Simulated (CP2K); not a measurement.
# C3H3BN2 (SMILES CB(C#N)C#N): B3LYP/6-31G(d) (spherical functions)

Aim: the energy change on altering one bond length of C3H3BN2 at B3LYP/6-31G* (spherical functions), from 2 runs. 

The results are computed with CP2K 2026.2.

5 further runs of the same task are left out: 1 that didn't finish, 4 set aside as unsound or not needed.

## Step 1: The structure to begin with

C3H3BN2: 9 atoms, total charge 0, spin state singlet. SMILES: `CB(C#N)C#N`. The coordinates come from a PBE0-D4/def2-TZVP relaxation.

Bond lengths: C1–B2 1.544 Å, B2–C3 1.532 Å, C3–N4 1.152 Å, B2–C5 1.532 Å, C5–N6 1.152 Å, C1–H7 1.102 Å, C1–H8 1.090 Å, C1–H9 1.090 Å. Some angles: C1–B2–C3 121.5°, C1–B2–C5 121.5°, C3–B2–C5 116.9°, B2–C3–N4 178.2°, B2–C5–N6 178.3°, B2–C1–H7 105.6°, B2–C1–H8 113.4°, B2–C1–H9 113.5°, H7–C1–H8 106.3°, H7–C1–H9 106.4°.

## Step 2: A single-point energy at B3LYP/6-31G(d) (spherical functions)

Input file calc.inp:

```
&FORCE_EVAL
    METHOD Quickstep
    &DFT
        BASIS_SET_FILE_NAME ./6_31gs.basis
        POTENTIAL_FILE_NAME POTENTIAL
        # Quickstep
        &QS
            METHOD GAPW
            EPS_DEFAULT 1.0E-10
        &END QS
        &MGRID
            CUTOFF 280
            REL_CUTOFF 50
            NGRIDS 4
        &END MGRID
        # no periodic images
        &POISSON
            PERIODIC NONE
            POISSON_SOLVER MULTIPOLE
        &END POISSON
        &SCF
            SCF_GUESS ATOMIC
            EPS_SCF 1.0E-07
            MAX_SCF 100
            ADDED_MOS 10
            &DIAGONALIZATION
                ALGORITHM STANDARD
            &END DIAGONALIZATION
            &MIXING
                METHOD DIRECT_P_MIXING
                ALPHA 0.4
            &END MIXING
        &END SCF
        # functional
        &XC
            &XC_FUNCTIONAL
                &HYB_GGA_XC_B3LYP
                &END HYB_GGA_XC_B3LYP
            &END XC_FUNCTIONAL
            # exact exchange
            &HF
                FRACTION 0.2
                &SCREENING
                    EPS_SCHWARZ 1.0E-10
                &END SCREENING
                &MEMORY
                    MAX_MEMORY 1050
                &END MEMORY
            &END HF
        &END XC
        # extra output
        &PRINT
            &MOMENTS
                PERIODIC F
                REFERENCE COM
                MAX_MOMENT 1
            &END MOMENTS
            &MO ON
                ENERGIES T
                OCCUPATION_NUMBERS T
                NDIGITS 6
                &EACH
                    QS_SCF 0
                &END EACH
                ADD_LAST NUMERIC
            &END MO
            &LOWDIN ON
            &END LOWDIN
            &HIRSHFELD OFF
            &END HIRSHFELD
        &END PRINT
    &END DFT
    # atoms, cell and kinds
    &SUBSYS
        &CELL
            ABC 9.8 11.3 11.1
            PERIODIC NONE
        &END CELL
        &COORD
            C      4.559250     4.419900     6.722350
            B      5.114750     5.159200     5.486150
            C      5.781250     4.401800     4.333050
            N      6.280650     3.802300     3.484850
            C      4.975450     6.677100     5.330650
            N      4.858450     7.820500     5.246550
            H      3.519350     4.157100     6.467350
            H      5.069950     3.479500     6.931250
            H      4.508550     5.043600     7.615150
        &END COORD
        &KIND C
            BASIS_SET 6-31Gs
            POTENTIAL ALL
            LEBEDEV_GRID 194
            RADIAL_GRID 100
        &END KIND
        &KIND B
            BASIS_SET 6-31Gs
            POTENTIAL ALL
            LEBEDEV_GRID 194
            RADIAL_GRID 100
        &END KIND
        &KIND N
            BASIS_SET 6-31Gs
            POTENTIAL ALL
            LEBEDEV_GRID 194
            RADIAL_GRID 100
        &END KIND
        &KIND H
            BASIS_SET 6-31Gs
            POTENTIAL ALL
            LEBEDEV_GRID 194
            RADIAL_GRID 100
        &END KIND
    &END SUBSYS
&END FORCE_EVAL

&GLOBAL
    PROJECT_NAME calc
    RUN_TYPE ENERGY
    PRINT_LEVEL MEDIUM
&END GLOBAL
```

Command:

```console
$ OMP_NUM_THREADS=1 cp2k.psmp calc.inp > calc.out
```

Output:

```text
CP2K| version string:                                       CP2K version 2026.2
[...]
 GLOBAL| Method name                                                        CP2K
[...]
 GLOBAL| Run type                                                         ENERGY
[...]
 DFT| Spin restricted Kohn-Sham (RKS) calculation                            RKS
 DFT| Multiplicity                                                             1
[...]
 DFT| Charge                                                                   0
[...]
 FUNCTIONAL| HYB_GGA_XC_B3LYP:
[...]
 QS| Method:                                                                GAPW
[...]
 QS| Density cutoff [a.u.]:                                                140.0
[...]
 QS| Relative density cutoff [a.u.]:                                        25.0
[...]
                             - Atoms:                                          9
[...]
                             - Spherical basis functions:                     90
[...]
 Number of electrons:                                                         40
[...]
     1 P_Mix/Diag. 0.40E+00    3.9     0.80092078      -251.3963203695 -2.51E+02
[...]
    17 DIIS/Diag.  0.15E-06    1.3     0.00000006      -250.4603025130 -3.69E-13
  *** SCF run converged in    17 steps ***
[...]
  Overlap energy of the core charge distribution:               0.00006739984837
  Self energy of the core charge distribution:               -203.42115302893794
  Core Hamiltonian energy:                                    -41.99585182420543
  Hartree energy:                                              78.31748627203140
  Exchange-correlation energy:                                -10.60022904303609
  Hartree-Fock Exchange energy:                                -6.72873420348373
[...]
                     Mulliken Population Analysis
 #  Atom  Element  Kind  Atomic population                           Net charge
       1     C        1          6.595419                             -0.595419
       2     B        2          4.732076                              0.267924
       3     C        1          5.889585                              0.110415
       4     N        3          7.237493                             -0.237493
       5     C        1          5.889783                              0.110217
       6     N        3          7.237297                             -0.237297
       7     H        4          0.801798                              0.198202
       8     H        4          0.808298                              0.191702
       9     H        4          0.808251                              0.191749
 # Total charge                             40.000000                  0.000000
[...]
  Dipole moment [Debye]
    X= -0.1323215E+01 Y= -0.1693081E+01 Z=  0.2781420E+01  Total=      3.5147854
 ENERGY| Total FORCE_EVAL ( QS ) energy [hartree]           -250.460302512964205
[...]
```

Run time: 26 s. Hardware: 1 thread of Arm Neoverse V2, shared host; peak memory 0.72 GiB.

## Step 3: The distorted shape, same level

Input file qs.inp:

```
&GLOBAL
 PROJECT_NAME qs
 RUN_TYPE ENERGY
 PRINT_LEVEL MEDIUM
&END
&FORCE_EVAL
 METHOD Quickstep
 &DFT
  BASIS_SET_FILE_NAME ./6_31gs.basis
  POTENTIAL_FILE_NAME POTENTIAL
  ! Quickstep
  &QS
   METHOD GAPW
   EPS_DEFAULT 1.0E-10
  &END
  ! real-space grids
  &MGRID
   CUTOFF 280
   REL_CUTOFF 50
   NGRIDS 4
  &END
  ! isolated system
  &POISSON
   PERIODIC NONE
   POISSON_SOLVER MULTIPOLE
  &END
  ! self-consistent field
  &SCF
   SCF_GUESS ATOMIC
   EPS_SCF 1.0E-07
   MAX_SCF 100
   ADDED_MOS 5
   &DIAGONALIZATION
    ALGORITHM STANDARD
   &END
   &MIXING
    METHOD DIRECT_P_MIXING
    ALPHA 0.4
   &END
  &END
  ! functional
  &XC
   &XC_FUNCTIONAL
    &HYB_GGA_XC_B3LYP
    &END
   &END
   ! exact exchange
   &HF
    FRACTION 0.2
    &SCREENING
     EPS_SCHWARZ 1.0E-10
    &END
    &MEMORY
     MAX_MEMORY 1050
    &END
   &END
  &END
  ! extra output
  &PRINT
   &MOMENTS
    PERIODIC F
    REFERENCE COM
    MAX_MOMENT 1
   &END
   &MO ON
    ENERGIES T
    OCCUPATION_NUMBERS T
    NDIGITS 6
    &EACH
     QS_SCF 0
    &END
    ADD_LAST NUMERIC
   &END
   &LOWDIN ON
   &END
   &HIRSHFELD OFF
   &END
  &END
 &END
 &SUBSYS
  &CELL
   ABC 9.8 11.8 11.1
   PERIODIC NONE
  &END
  &COORD
   C     -0.649357    -0.110688     0.880747
   B     -0.093857     0.628612    -0.355453
   C      0.572643    -0.128788    -1.508553
   N      1.072043    -0.728288    -2.356753
   C     -0.233157     2.146512    -0.510953
   N     -0.350157     3.289912    -0.595053
   H     -1.689257    -0.373488     0.625747
   H      0.116700    -1.521300     1.194100
   H     -0.700057     0.513012     1.773547
  &END
  &TOPOLOGY
   &CENTER_COORDINATES
   &END
  &END
  &KIND C
   BASIS_SET 6-31Gs
   POTENTIAL ALL
   LEBEDEV_GRID 194
   RADIAL_GRID 100
  &END
  &KIND B
   BASIS_SET 6-31Gs
   POTENTIAL ALL
   LEBEDEV_GRID 194
   RADIAL_GRID 100
  &END
  &KIND N
   BASIS_SET 6-31Gs
   POTENTIAL ALL
   LEBEDEV_GRID 194
   RADIAL_GRID 100
  &END
  &KIND H
   BASIS_SET 6-31Gs
   POTENTIAL ALL
   LEBEDEV_GRID 194
   RADIAL_GRID 100
  &END
 &END
&END
```

Command:

```console
$ OMP_NUM_THREADS=1 cp2k.psmp qs.inp > qs.out
```

Output, shortened:

```text
CP2K| version string:                                       CP2K version 2026.2
[...]
 GLOBAL| Method name                                                        CP2K
[...]
 GLOBAL| Run type                                                         ENERGY
[...]
 DFT| Spin restricted Kohn-Sham (RKS) calculation                            RKS
 DFT| Multiplicity                                                             1
[...]
 DFT| Charge                                                                   0
[...]
 FUNCTIONAL| HYB_GGA_XC_B3LYP:
[...]
 QS| Method:                                                                GAPW
[...]
 QS| Density cutoff [a.u.]:                                                140.0
[...]
 QS| Relative density cutoff [a.u.]:                                        25.0
[...]
                             - Atoms:                                          9
[...]
                             - Spherical basis functions:                     90
[...]
 Number of electrons:                                                         40
[...]
     1 P_Mix/Diag. 0.40E+00    3.9     0.79792100      -251.2173125119 -2.51E+02
[...]
    18 DIIS/Diag.  0.19E-06    1.3     0.00000006      -250.3856376483  0.00E+00
  *** SCF run converged in    18 steps ***
[...]
  Overlap energy of the core charge distribution:               0.00006652953091
  Self energy of the core charge distribution:               -203.42115302893794
  Core Hamiltonian energy:                                    -42.30006646378860
  Hartree energy:                                              78.59679668858097
  Exchange-correlation energy:                                -10.50063138331839
  Hartree-Fock Exchange energy:                                -6.69876134338926
[...]
                     Mulliken Population Analysis
 #  Atom  Element  Kind  Atomic population                           Net charge
       1     C        1          6.498636                             -0.498636
       2     B        2          4.727441                              0.272559
       3     C        1          5.884385                              0.115615
       4     N        3          7.238708                             -0.238708
[...]
  Dipole moment [Debye]
    X= -0.1467087E+01 Y= -0.1403001E+01 Z=  0.2723493E+01  Total=      3.3967879
 ENERGY| Total FORCE_EVAL ( QS ) energy [hartree]           -250.385637648250452
[...]
```

It took 28 s on 1 thread of Arm Neoverse V2, shared host; peak memory 0.72 GiB.

## Step 4: Summary of results

At B3LYP/6-31G* (spherical functions):

| quantity | value |
| --- | --- |
| first shape: total energy | -250.46030 Eh |
| first shape: dipole moment | 3.51 D |
| first shape: HOMO energy | -9.65 eV |
| first shape: LUMO energy | -3.66 eV |
| first shape: HOMO–LUMO gap | 6.00 eV |
| distorted shape: total energy | -250.38564 Eh |
| distorted shape: dipole moment | 3.40 D |
| distorted shape: HOMO energy | -9.50 eV |
| distorted shape: LUMO energy | -3.76 eV |
| distorted shape: HOMO–LUMO gap | 5.74 eV |
| energy change with the C1–H8 bond stretched from 1.090 to 1.635 Å | 2.032 eV |

**Reading.** With the C1–H8 bond stretched from 1.090 to 1.635 Å the energy rises by 2.03 eV (196 kJ/mol). The first shape isn't relaxed at this level, so the change isn't measured from a minimum.
